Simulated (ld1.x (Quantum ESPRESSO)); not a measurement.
# Cu: generating and testing a PAW potential, part 2 of 2

Aim: build the potential from the settings below, then test how well it stands in for the atom: other configurations, scattering, ghost states and the plane-wave cutoff that it needs.

ld1.x (Quantum ESPRESSO) 7.5; PBE, scalar-relativistic. Earlier steps stand in the parts before.

### Step 3. Configuration tests

Cu.test.in reads:

```
 &input
   title='Cu', zed=29., rel=1, dft='PBE', iswitch=2,
   config='[Ar] 3d10 4s0.5 4p0.5'
 /
 &test
   file_pseudo='Cu.UPF', nconf=8,
   configts(1)='3s2 3p6 3d10 4s0.5 4p0.5',
   configts(2)='3s2 3p6 3d10 4s1 4p0',
   configts(3)='3s2 3p6 3d10 4s0 4p0',
   configts(4)='3s2 3p6 3d9 4s0 4p0',
   configts(5)='3s2 3p6 3d9 4s1 4p0',
   configts(6)='3s1 3p6 3d10 4s1 4p0',
   configts(7)='3s2 3p6 3d9 4s1 4p1',
   configts(8)='3s2 3p5 3d10 4s1 4p0'
 /
```

Started as:

```
$ ld1.x < Cu.test.in > Cu.test.out
```

Cu.test.out, the pseudopotential blocks:

```text
     ---------------------- Testing the pseudopotential ----------------------

     Cu
     scalar relativistic calculation

     atomic number is 29.00   valence charge is 19.00
     dft =SLA  PW   PBX  PBC   lsd =0 sic =0 latt =0  beta=0.20 tr2=1.0E-14
     mesh =1199 r(mesh) = 100.25372 xmin = -7.00 dx = 0.01250

     n l     nl             e AE (Ry)        e PS (Ry)    De AE-PS (Ry)
     1 0     3S   1( 2.00)       -8.51465       -8.51461       -0.00004
     2 1     3P   1( 6.00)       -5.38721       -5.38719       -0.00003
     3 2     3D   1(10.00)       -0.45418       -0.45416       -0.00002
     2 0     4S   1( 0.50)       -0.39813       -0.39813       -0.00000
     3 1     4P   1( 0.50)       -0.09338       -0.09338       -0.00000

     eps = 4.3E-15  iter =  6

     Etot =   -3309.553861 Ry,   -1654.776931 Ha,  -45028.774209 eV
     Etotps =  -486.467491 Ry,    -243.233746 Ha,   -6618.727400 eV

     Ekin =     438.120320 Ry,     219.060160 Ha,    5960.930631 eV
     Encl =   -1141.265031 Ry,    -570.632516 Ha,  -15527.701785 eV
     Ehrt =     351.689269 Ry,     175.844634 Ha,    4784.976263 eV
     Ecxc =    -135.012049 Ry,     -67.506025 Ha,   -1836.932510 eV
     (Ecc =      -0.002283 Ry,      -0.001142 Ha,      -0.031064 eV)

     ---------------------- End of pseudopotential test ----------------------

     ---------------------- Testing the pseudopotential ----------------------

     Cu
     scalar relativistic calculation

     atomic number is 29.00   valence charge is 19.00
     dft =SLA  PW   PBX  PBC   lsd =0 sic =0 latt =0  beta=0.20 tr2=1.0E-14
     mesh =1199 r(mesh) = 100.25372 xmin = -7.00 dx = 0.01250

     n l     nl             e AE (Ry)        e PS (Ry)    De AE-PS (Ry)
     1 0     3S   1( 2.00)       -8.43051       -8.43072        0.00020
     2 1     3P   1( 6.00)       -5.30241       -5.30265        0.00024
     3 2     3D   1(10.00)       -0.37027       -0.37042        0.00016
     2 0     4S   1( 1.00)       -0.33878       -0.33874       -0.00004
     3 1     4P   1( 0.00)       -0.05121       -0.05130        0.00009

     eps = 2.9E-15  iter = 10

     Etot =   -3309.701531 Ry,   -1654.850765 Ha,  -45030.783357 eV
     Etotps =  -486.615169 Ry,    -243.307584 Ha,   -6620.736658 eV
     dEtot_ae =      -0.147670 Ry
     dEtot_ps =      -0.147678 Ry,   Delta E=       0.000008 Ry

     Ekin =     438.125795 Ry,     219.062897 Ha,    5961.005113 eV
     Encl =   -1142.949394 Ry,    -571.474697 Ha,  -15550.618713 eV
     Ehrt =     353.275774 Ry,     176.637887 Ha,    4806.561766 eV
     Ecxc =    -135.067343 Ry,     -67.533672 Ha,   -1837.684825 eV
     (Ecc =      -0.002283 Ry,      -0.001142 Ha,      -0.031064 eV)

     ---------------------- End of pseudopotential test ----------------------

     ---------------------- Testing the pseudopotential ----------------------

     Cu
     scalar relativistic calculation

     atomic number is 29.00   valence charge is 19.00
     dft =SLA  PW   PBX  PBC   lsd =0 sic =0 latt =0  beta=0.20 tr2=1.0E-14
     mesh =1199 r(mesh) = 100.25372 xmin = -7.00 dx = 0.01250

     n l     nl             e AE (Ry)        e PS (Ry)    De AE-PS (Ry)
     1 0     3S   1( 2.00)       -9.06400       -9.06357       -0.00043
     2 1     3P   1( 6.00)       -5.93825       -5.93778       -0.00047
     3 2     3D   1(10.00)       -1.00387       -1.00358       -0.00029
     2 0     4S   1( 0.00)       -0.87409       -0.87423        0.00015
     3 1     4P   1( 0.00)       -0.48142       -0.48410        0.00268

     eps = 9.8E-15  iter =  9

     Etot =   -3309.102669 Ry,   -1654.551334 Ha,  -45022.635421 eV
     Etotps =  -486.016201 Ry,    -243.008101 Ha,   -6612.587289 eV
     dEtot_ae =       0.451193 Ry
     dEtot_ps =       0.451290 Ry,   Delta E=      -0.000097 Ry

     Ekin =     437.968696 Ry,     218.984348 Ha,    5958.867670 eV
     Encl =   -1130.731863 Ry,    -565.365932 Ha,  -15384.390738 eV
     Ehrt =     341.519189 Ry,     170.759595 Ha,    4646.605288 eV
     Ecxc =    -134.772223 Ry,     -67.386112 Ha,   -1833.669509 eV
     (Ecc =      -0.002283 Ry,      -0.001142 Ha,      -0.031064 eV)

     ---------------------- End of pseudopotential test ----------------------

     ---------------------- Testing the pseudopotential ----------------------

     Cu
     scalar relativistic calculation

     atomic number is 29.00   valence charge is 19.00
     dft =SLA  PW   PBX  PBC   lsd =0 sic =0 latt =0  beta=0.20 tr2=1.0E-14
     mesh =1199 r(mesh) = 100.25372 xmin = -7.00 dx = 0.01250

     n l     nl             e AE (Ry)        e PS (Ry)    De AE-PS (Ry)
     1 0     3S   1( 2.00)      -10.31083      -10.31596        0.00513  !
     2 1     3P   1( 6.00)       -7.17487       -7.18024        0.00536  !
     3 2     3D   1( 9.00)       -2.17762       -2.18212        0.00450
     2 0     4S   1( 0.00)       -1.64243       -1.64269        0.00027
     3 1     4P   1( 0.00)       -1.12816       -1.24816        0.12001  !

     eps = 7.1E-15  iter = 11

     Etot =   -3307.534761 Ry,   -1653.767381 Ha,  -45001.302955 eV
     Etotps =  -484.446868 Ry,    -242.223434 Ha,   -6591.235418 eV
     dEtot_ae =       2.019100 Ry
     dEtot_ps =       2.020623 Ry,   Delta E=      -0.001523 Ry

     Ekin =     434.182760 Ry,     217.091380 Ha,    5907.357398 eV
     Encl =   -1104.997991 Ry,    -552.498996 Ha,  -15034.263571 eV
     Ehrt =     320.064913 Ry,     160.032457 Ha,    4354.704989 eV
     Ecxc =    -133.696550 Ry,     -66.848275 Ha,   -1819.034235 eV
     (Ecc =      -0.002283 Ry,      -0.001142 Ha,      -0.031064 eV)

     ---------------------- End of pseudopotential test ----------------------

     ---------------------- Testing the pseudopotential ----------------------

     Cu
     scalar relativistic calculation

     atomic number is 29.00   valence charge is 19.00
     dft =SLA  PW   PBX  PBC   lsd =0 sic =0 latt =0  beta=0.20 tr2=1.0E-14
     mesh =1199 r(mesh) = 100.25372 xmin = -7.00 dx = 0.01250

     n l     nl             e AE (Ry)        e PS (Ry)    De AE-PS (Ry)
     1 0     3S   1( 2.00)       -9.50984       -9.51405        0.00421
     2 1     3P   1( 6.00)       -6.37323       -6.37765        0.00443
     3 2     3D   1( 9.00)       -1.38593       -1.38954        0.00361
     2 0     4S   1( 1.00)       -0.99920       -0.99903       -0.00017
     3 1     4P   1( 0.00)       -0.56486       -0.61030        0.04543  !

     eps = 7.0E-16  iter = 18

     Etot =   -3308.850568 Ry,   -1654.425284 Ha,  -45019.205425 eV
     Etotps =  -485.762829 Ry,    -242.881414 Ha,   -6609.139978 eV
     dEtot_ae =       0.703293 Ry
     dEtot_ps =       0.704663 Ry,   Delta E=      -0.001370 Ry

     Ekin =     435.623375 Ry,     217.811688 Ha,    5926.957964 eV
     Encl =   -1121.308865 Ry,    -560.654432 Ha,  -15256.184312 eV
     Ehrt =     334.058394 Ry,     167.029197 Ha,    4545.095990 eV
     Ecxc =    -134.135733 Ry,     -67.067867 Ha,   -1825.009620 eV
     (Ecc =      -0.002283 Ry,      -0.001142 Ha,      -0.031064 eV)

     ---------------------- End of pseudopotential test ----------------------

     ---------------------- Testing the pseudopotential ----------------------

     Cu
     scalar relativistic calculation

     atomic number is 29.00   valence charge is 19.00
     dft =SLA  PW   PBX  PBC   lsd =0 sic =0 latt =0  beta=0.20 tr2=1.0E-14
     mesh =1199 r(mesh) = 100.25372 xmin = -7.00 dx = 0.01250

     n l     nl             e AE (Ry)        e PS (Ry)    De AE-PS (Ry)
     1 0     3S   1( 1.00)       -9.60294       -9.60851        0.00556  !
     2 1     3P   1( 6.00)       -6.46440       -6.47035        0.00595  !
     3 2     3D   1(10.00)       -1.45712       -1.46148        0.00435
     2 0     4S   1( 1.00)       -1.00538       -1.00520       -0.00017
     3 1     4P   1( 0.00)       -0.56686       -0.64344        0.07659  !

     eps = 7.8E-15  iter = 15

     Etot =   -3300.717584 Ry,   -1650.358792 Ha,  -44908.550533 eV
     Etotps =  -477.626848 Ry,    -238.813424 Ha,   -6498.444321 eV
     dEtot_ae =       8.836277 Ry
     dEtot_ps =       8.840643 Ry,   Delta E=      -0.004366 Ry

     Ekin =     425.101007 Ry,     212.550504 Ha,    5783.793848 eV
     Encl =   -1101.683480 Ry,    -550.841740 Ha,  -14989.167344 eV
     Ehrt =     332.591573 Ry,     166.295786 Ha,    4525.138873 eV
     Ecxc =    -133.635948 Ry,     -66.817974 Ha,   -1818.209698 eV
     (Ecc =      -0.002283 Ry,      -0.001142 Ha,      -0.031064 eV)

     ---------------------- End of pseudopotential test ----------------------

     ---------------------- Testing the pseudopotential ----------------------

     Cu
     scalar relativistic calculation

     atomic number is 29.00   valence charge is 19.00
     dft =SLA  PW   PBX  PBC   lsd =0 sic =0 latt =0  beta=0.20 tr2=1.0E-14
     mesh =1199 r(mesh) = 100.25372 xmin = -7.00 dx = 0.01250

     n l     nl             e AE (Ry)        e PS (Ry)    De AE-PS (Ry)
     1 0     3S   1( 2.00)       -8.97493       -8.91172       -0.06321  !
     2 1     3P   1( 6.00)       -5.83772       -5.77784       -0.05988  !
     3 2     3D   1( 9.00)       -0.85163       -0.79831       -0.05332  !
     2 0     4S   1( 1.00)       -0.52491       -0.50489       -0.02002  !
     3 1     4P   1( 1.00)       -0.15499       -0.15485       -0.00013

     eps = 4.9E-15  iter = 19

     Etot =   -3309.200967 Ry,   -1654.600483 Ha,  -45023.972836 eV
     Etotps =  -486.128479 Ry,    -243.064239 Ha,   -6614.114900 eV
     dEtot_ae =       0.352894 Ry
     dEtot_ps =       0.339012 Ry,   Delta E=       0.013882 Ry

     Ekin =     435.113011 Ry,     217.556505 Ha,    5920.014096 eV
     Encl =   -1131.781503 Ry,    -565.890752 Ha,  -15398.671813 eV
     Ehrt =     345.003847 Ry,     172.501923 Ha,    4694.016462 eV
     Ecxc =    -134.463833 Ry,     -67.231916 Ha,   -1829.473646 eV
     (Ecc =      -0.002283 Ry,      -0.001142 Ha,      -0.031064 eV)

     ---------------------- End of pseudopotential test ----------------------

     ---------------------- Testing the pseudopotential ----------------------

     Cu
     scalar relativistic calculation

     atomic number is 29.00   valence charge is 19.00
     dft =SLA  PW   PBX  PBC   lsd =0 sic =0 latt =0  beta=0.20 tr2=1.0E-14
     mesh =1199 r(mesh) = 100.25372 xmin = -7.00 dx = 0.01250

     n l     nl             e AE (Ry)        e PS (Ry)    De AE-PS (Ry)
     1 0     3S   1( 2.00)       -9.58993       -9.59539        0.00546  !
     2 1     3P   1( 5.00)       -6.45223       -6.45798        0.00575  !
     3 2     3D   1(10.00)       -1.44585       -1.44999        0.00414
     2 0     4S   1( 1.00)       -1.00631       -1.00614       -0.00017
     3 1     4P   1( 0.00)       -0.56762       -0.63414        0.06651  !

     eps = 2.4E-15  iter = 14

     Etot =   -3303.855838 Ry,   -1651.927919 Ha,  -44951.248655 eV
     Etotps =  -480.764647 Ry,    -240.382323 Ha,   -6541.136251 eV
     dEtot_ae =       5.698023 Ry
     dEtot_ps =       5.702844 Ry,   Delta E=      -0.004821 Ry

     Ekin =     428.444377 Ry,     214.222188 Ha,    5829.282713 eV
     Encl =   -1108.274590 Ry,    -554.137295 Ha,  -15078.843962 eV
     Ehrt =     332.803580 Ry,     166.401790 Ha,    4528.023377 eV
     Ecxc =    -133.738014 Ry,     -66.869007 Ha,   -1819.598380 eV
     (Ecc =      -0.002283 Ry,      -0.001142 Ha,      -0.031064 eV)

     ---------------------- End of pseudopotential test ----------------------
```

Excitation and ionisation energies from 3s2 3p6 3d10 4s0.5 4p0.5, with the error of the potential.

| valence configuration | charge | ΔE all-electron (eV) | error AE − PS (meV) |
| --- | --- | --- | --- |
| 3s2 3p6 3d10 4s1 4p0 | 0 | -2.009 | +0.1 |
| 3s2 3p6 3d10 4s0 4p0 | +1 | 6.139 | -1.3 |
| 3s2 3p6 3d9 4s0 4p0 | +2 | 27.471 | -21 |
| 3s2 3p6 3d9 4s1 4p0 | +1 | 9.569 | -19 |
| 3s1 3p6 3d10 4s1 4p0 | +1 | 120.224 | -59 |
| 3s2 3p6 3d9 4s1 4p1 | 0 | 4.801 | +189 |
| 3s2 3p5 3d10 4s1 4p0 | +1 | 77.526 | -66 |

### Step 4. Does it scatter like the atom?

Taken from the files of the generation run. The phase is arctan(r·u′/u) with u = r·R, unwrapped, with energies in Ry. A pole is an energy at which the radial function vanishes at the test radius. The pseudo phase is shifted by a multiple of π to meet the all-electron one at the reference energy. Levels narrower than the energy grid can be missing from the poles. Left out: p, where the overlap operator is not positive , so their phases aren't trusted. The last column is the largest difference on the grid between −1 and +1 Ry.

```tsv
channel	radius (bohr)	reference (Ry)	poles AE	poles PS	window around the reference with phases within 0.05 rad (Ry)	largest difference near zero (rad)
s	1.69	-0.40	-8.39	-8.39	the whole range	0.000
d	1.69	-0.45	0.17	0.17	below 4.7	0.000
```

Phases (rad) along the scan:

| E (Ry) | d AE | d PS | s AE | s PS |
| --- | --- | --- | --- | --- |
| -11.00 | 1.396 | 1.397 | 1.363 | 1.363 |
| -10.52 | 1.393 | 1.393 | 1.353 | 1.353 |
| -10.04 | 1.388 | 1.389 | 1.339 | 1.339 |
| -9.56 | 1.384 | 1.384 | 1.315 | 1.315 |
| -9.08 | 1.379 | 1.379 | 1.252 | 1.252 |
| -8.60 | 1.374 | 1.374 | -0.667 | -0.667 |
| -8.12 | 1.369 | 1.369 | -1.690 | -1.690 |
| -7.64 | 1.363 | 1.363 | -1.747 | -1.747 |
| -7.16 | 1.356 | 1.356 | -1.773 | -1.773 |
| -6.68 | 1.349 | 1.349 | -1.791 | -1.791 |
| -6.20 | 1.340 | 1.340 | -1.807 | -1.807 |
| -5.72 | 1.331 | 1.331 | -1.822 | -1.822 |
| -5.24 | 1.320 | 1.320 | -1.838 | -1.838 |
| -4.76 | 1.308 | 1.308 | -1.856 | -1.856 |
| -4.28 | 1.293 | 1.293 | -1.876 | -1.876 |
| -3.80 | 1.275 | 1.275 | -1.899 | -1.899 |
| -3.32 | 1.252 | 1.252 | -1.926 | -1.925 |
| -2.84 | 1.222 | 1.222 | -1.958 | -1.958 |
| -2.36 | 1.179 | 1.179 | -1.999 | -1.999 |
| -1.88 | 1.109 | 1.109 | -2.052 | -2.052 |
| -1.40 | 0.966 | 0.966 | -2.122 | -2.122 |
| -0.92 | 0.500 | 0.500 | -2.219 | -2.219 |
| -0.44 | -0.977 | -0.977 | -2.361 | -2.361 |
| 0.04 | -1.512 | -1.512 | -2.577 | -2.577 |
| 0.52 | -1.676 | -1.677 | -2.902 | -2.902 |
| 1.00 | -1.766 | -1.767 | -3.323 | -3.323 |
| 1.48 | -1.836 | -1.836 | -3.726 | -3.726 |
| 1.96 | -1.902 | -1.902 | -4.018 | -4.017 |
| 2.44 | -1.975 | -1.974 | -4.209 | -4.209 |
| 2.92 | -2.067 | -2.065 | -4.337 | -4.337 |
| 3.40 | -2.193 | -2.188 | -4.426 | -4.426 |
| 3.88 | -2.384 | -2.371 | -4.491 | -4.491 |
| 4.36 | -2.684 | -2.655 | -4.541 | -4.540 |
| 4.84 | -3.127 | -3.072 | -4.580 | -4.580 |

### Step 5. Plane-wave convergence, by spherical Bessel functions

This step uses the generator's waves and projectors in a separate script. Basis: spherical Bessel functions vanishing at 20 bohr, q² up to the cutoff; potential fixed at the reference.

No cutoffs are read. The overlap operator is not positive in p (lowest eigenvalue -105.564), so the test is not defined there. The ghost test is not conclusive.

### Step 6. Summary of results

What follows sums up all 2 parts.

```
                                                quantity                              value
                                                 cutoffs                     not determined
                                            bound ghosts                     not determined
                            largest test error (AE − PS)  +189 meV, for 3s2 3p6 3d9 4s1 4p1
largest phase difference near zero energy, channels read                          0.000 rad
         lowest eigenvalue of the overlap (Bessel basis)                       -105.564 (p)
               density cutoff estimated by the generator                             295 Ry
```

The overlap operator is not positive definite in p, so a plane-wave run would break down once the basis is large enough. The worst unpolarised test, 3s2 3p6 3d9 4s1 4p1, is off by 189 meV on 4.8 eV; by total energies transferability rates as poor. No cutoffs are read. Ghosts could not be judged. Near zero energy the phases of the channels with partial waves that could be evaluated agree within 0.001 rad.

Run time: the calculation behind this took 2.1 s of wall time on one thread (processor not recorded).
